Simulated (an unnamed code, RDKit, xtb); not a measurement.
# C4H9F2NSi: ranking a sample of isomers, part 2 of 2

Which of a sample of isomers of C4H9F2NSi is the most stable in the gas at 298.15 K, and what are its properties? The sample is small against all isomers, and the most stable one of this formula need not be in it.

xtb, the unnamed code and PySCF; isolated molecules.

### 10 c856a at MP2/def2-TZVPP

Contents of input.yaml:

```yaml
crystal:
  periodic: [false, false, false]
  atoms:
    - symbol: C
      position_ang: [-0.557711, -0.891855, 1.991603]
    - symbol: C
      position_ang: [-0.800769, 1.865338, 0.329870]
    - symbol: C
      position_ang: [0.614683, 2.406578, 0.178618]
    - symbol: C
      position_ang: [1.413960, 1.472410, -0.725094]
    - symbol: F
      position_ang: [-1.627264, -0.750242, -0.576202]
    - symbol: F
      position_ang: [1.202196, 2.406100, 1.435283]
    - symbol: "N"
      position_ang: [1.017018, 0.120844, -0.389617]
    - symbol: Si
      position_ang: [-0.522475, 0.005624, 0.367986]
    - symbol: H
      position_ang: [-1.578183, -0.939438, 2.401109]
    - symbol: H
      position_ang: [0.090017, -0.371262, 2.712815]
    - symbol: H
      position_ang: [-0.192052, -1.924631, 1.880784]
    - symbol: H
      position_ang: [-1.294794, 2.317043, 1.201382]
    - symbol: H
      position_ang: [-1.401681, 2.105301, -0.563206]
    - symbol: H
      position_ang: [0.647393, 3.445014, -0.193428]
    - symbol: H
      position_ang: [1.216202, 1.739045, -1.783746]
    - symbol: H
      position_ang: [2.486767, 1.648027, -0.539168]
    - symbol: H
      position_ang: [1.633017, -0.627785, -0.673239]
basis:
  gaussian:
    orbitals: def2-TZVPP
correlation:
  method: mp2
  frozen_orbitals: {H: 0, "N": 1, Si: 5, C: 1, F: 1}
```

Run with:

```console
dft run input.yaml --threads 4 --pin off --max-ram 7830MiB --events-out events.jsonl --progress --plain --runs-dir runs
```

Standard output:

```text
Warning: RAYON_NUM_THREADS=4 ignored (pool sized by the plan → 4); use --threads N
Functional definition: HF
  name "HF"
  exchange = exact_x
  correlation = 0
2303 factors; integrals over basis functions are off by at most 1.2e-3 eV
mean field evaluation 1: about -19021.8565 eV, gradient 5.2e1 eV
mean field evaluation 2: about -19022.2221 eV, gradient 5.2e1 eV
mean field evaluation 4: about -19028.1336 eV, gradient 5.2e0 eV
mean field evaluation 8: about -19028.2296 eV, gradient 2.8e-1 eV
mean field -19028.22990929 eV, -699.2745513688 hartree, gradient 9.5e-6 eV, S^2 0.000000; 0 other end points of the search recorded, 0 dependent functions left out
12 core orbitals not correlated: weight in the atoms' cores, before any rotation towards them, 1.000 or more for the frozen orbitals, at most 0.000 for the correlated occupied ones
reference -19028.22990929 eV, -699.2745513688 hartree; 24, 24 occupied and 349, 349 virtual orbitals, 2303 factors
second order -40.87684479 eV of doubles, -0.00000000 eV of singles
Total energy: -19069.10675408 eV, -700.7767477075 hartree
```

Run time: 14 s. Hardware: 4 threads of Arm Neoverse V1, shared host; peak memory 1.6 GiB.

### 11 c216d at CCSD(T)/def2-SVP

Contents of input.yaml:

```yaml
crystal:
  periodic: [false, false, false]
  atoms:
    - {symbol: C, position_ang: [-0.466393, 1.040997, -1.239105]}
    - {symbol: C, position_ang: [-0.069403, 0.055010, -0.163453]}
    - {symbol: C, position_ang: [-1.235066, -0.257356, 0.780281]}
    - {symbol: C, position_ang: [-0.673821, -0.853530, 2.077706]}
    - {symbol: F, position_ang: [-1.440454, 0.518901, -2.017293]}
    - {symbol: F, position_ang: [0.600335, 1.299371, -2.035806]}
    - {symbol: "N", position_ang: [0.994721, 0.605140, 0.647060]}
    - {symbol: Si, position_ang: [0.928565, 0.119359, 2.318160]}
    - {symbol: H, position_ang: [-0.818073, 1.998802, -0.815207]}
    - {symbol: H, position_ang: [0.232888, -0.869600, -0.701368]}
    - {symbol: H, position_ang: [-1.964982, -0.916340, 0.287052]}
    - {symbol: H, position_ang: [-1.758321, 0.687668, 1.010332]}
    - {symbol: H, position_ang: [-1.391207, -0.795961, 2.908829]}
    - {symbol: H, position_ang: [-0.418293, -1.917638, 1.938935]}
    - {symbol: H, position_ang: [2.088046, -0.718685, 2.764003]}
    - {symbol: H, position_ang: [0.828966, 1.267840, 3.274014]}
    - {symbol: H, position_ang: [1.816215, 0.908051, 0.138756]}
basis:
  gaussian:
    orbitals: def2-SVP
correlation:
  method: ccsd_t
  frozen_orbitals: {H: 0, "N": 1, Si: 5, C: 1, F: 1}
```

Run with:

```console
dft run input.yaml --threads 4 --pin off --max-ram 7830MiB --events-out events.jsonl --progress --plain --runs-dir runs
```

Standard output (excerpt; [...] marks lines left out):

```text
Warning: RAYON_NUM_THREADS=4 ignored (pool sized by the plan → 4); use --threads N
[... 2 set-up lines as earlier in the session ...]
[...]
1616 factors; integrals over basis functions are off by at most 1.3e-3 eV
[...]
mean field -19009.70969783 eV, -698.5939461511 hartree, gradient 2.0e-6 eV, S^2 0.000000; 0 other end points of the search recorded, 0 dependent functions left out
12 core orbitals not correlated: weight in the atoms' cores, before any rotation towards them, 1.000 or more for the frozen orbitals, at most 0.000 for the correlated occupied ones
reference -19009.70969783 eV, -698.5939461511 hartree; 24, 24 occupied and 125, 125 virtual orbitals, 1616 factors
second order -32.13114866 eV of doubles, -0.00000000 eV of singles
cycle   1  -33.05580308 eV  change   -9.2e-1 eV  update   1.2e-1
[...]
cycle   9  -34.00102618 eV  change   -8.9e-6 eV  update   1.9e-5
perturbative correction -0.92249914 eV, -0.0339012180 hartree
Total energy: -19044.63322314 eV, -699.8773620343 hartree
```

Wall time 73 s (4 threads of Arm Neoverse V1, shared host); peak memory 1.8 GiB.

### 12 Putting it together

Energies in kcal/mol from c856a; G adds the thermal terms to the CCSD(T)/def2-SVP + MP2/def2-TZVPP - MP2/def2-SVP energy. The columns left of the relaxed level are at the tight-binding geometries.

| label | SMILES | spin | GFN2-xTB | HF/STO-3G | r2SCAN-D4/def2-SVP | PBE0-D3(BJ)/def2-SVP | HF/def2-SVP | MP2/def2-SVP | CCSD(T)/def2-SVP + MP2/def2-TZVPP - MP2/def2-SVP | G | share at equilibrium | T1 |
| --- | --- | --- | --- | --- | --- | --- | --- | --- | --- | --- | --- | --- |
| c856a | C[Si@@]1(F)C[C@@H](F)CN1 | singlet | 0.0 | 0.0 | 0.0 | 0.0 | 0.0 | 0.0 | 0.0 | 0.0 | 100.0 % | 0.010 |
| c216d | FC(F)[C@@H]1CC[SiH2]N1 | singlet | 29.9 | 28.1 | 52.1 | 50.4 | 51.4 | 52.2 | 57.6 | 56.1 | < 0.1 % | 0.011 |
| c595a | CN1CC(F)(F)C[SiH2]1 | singlet | 23.7 | 26.8 | 55.3 | 54.0 | 55.1 | 57.0 | 63.2 | 60.8 | < 0.1 % | 0.011 |

Lowest found: c856a, `C[Si@@]1(F)C[C@@H](F)CN1`, a singlet. Some bond lengths: C2–C3 1.523 Å, C3–C4 1.526 Å, C3–F6 1.387 Å, C4–N7 1.448 Å, C1–Si8 1.855 Å, C2–Si8 1.881 Å, F5–Si8 1.638 Å, N7–Si8 1.720 Å, C1–H9 1.101 Å, C1–H10 1.100 Å, C1–H11 1.101 Å, C2–H12 1.099 Å, C2–H13 1.103 Å, C3–H14 1.104 Å, C4–H15 1.109 Å, C4–H16 1.103 Å. Some angles: C2–C3–C4 109.2°, C2–C3–F6 107.7°, C4–C3–F6 108.3°, C3–C2–Si8 102.5°, C3–C4–N7 106.9°, C4–N7–Si8 114.2°, C1–Si8–C2 119.6°, C1–Si8–F5 105.6°, C1–Si8–N7 115.8°, C2–Si8–F5 110.2°.

```xyz
17

C    -0.5577   -0.8919    1.9916
C    -0.8008    1.8653    0.3299
C     0.6147    2.4066    0.1786
C     1.4140    1.4724   -0.7251
F    -1.6273   -0.7502   -0.5762
F     1.2022    2.4061    1.4353
N     1.0170    0.1208   -0.3896
Si   -0.5225    0.0056    0.3680
H    -1.5782   -0.9394    2.4011
H     0.0900   -0.3713    2.7128
H    -0.1921   -1.9246    1.8808
H    -1.2948    2.3170    1.2014
H    -1.4017    2.1053   -0.5632
H     0.6474    3.4450   -0.1934
H     1.2162    1.7390   -1.7837
H     2.4868    1.6480   -0.5392
H     1.6330   -0.6278   -0.6732
```

### 13 Outcome

The summary covers parts 1 to 2.

```
                                 quantity                                                                    value
                   lowest structure found                                        C[Si@@]1(F)C[C@@H](F)CN1, singlet
                            next finalist               FC(F)[C@@H]1CC[SiH2]N1, singlet, 56.1 kcal/mol higher in G
share at equilibrium, among the finalists                                                                  100.0 %
                                   funnel  52 starts, 46 minima at GFN2-xTB, 6 screening runs, 3 relaxed, 3 ranked
```

The lowest structure found is `C[Si@@]1(F)C[C@@H](F)CN1`. The margin of 56.1 kcal/mol over the next finalist is beyond the usual error of the last level; it says nothing of structures that weren't ranked. GFN2-xTB, HF/STO-3G, r2SCAN-D4/def2-SVP, PBE0-D3(BJ)/def2-SVP, HF/def2-SVP and MP2/def2-SVP already put its bonding pattern lowest among the structures in one piece. The search is not exhaustive (a finite list of starts, one conformer a finalist), so a lower isomer can't be ruled out. Only 14 drawn patterns were tried, so whole families of isomers are missing, and the result ranks this sample alone.
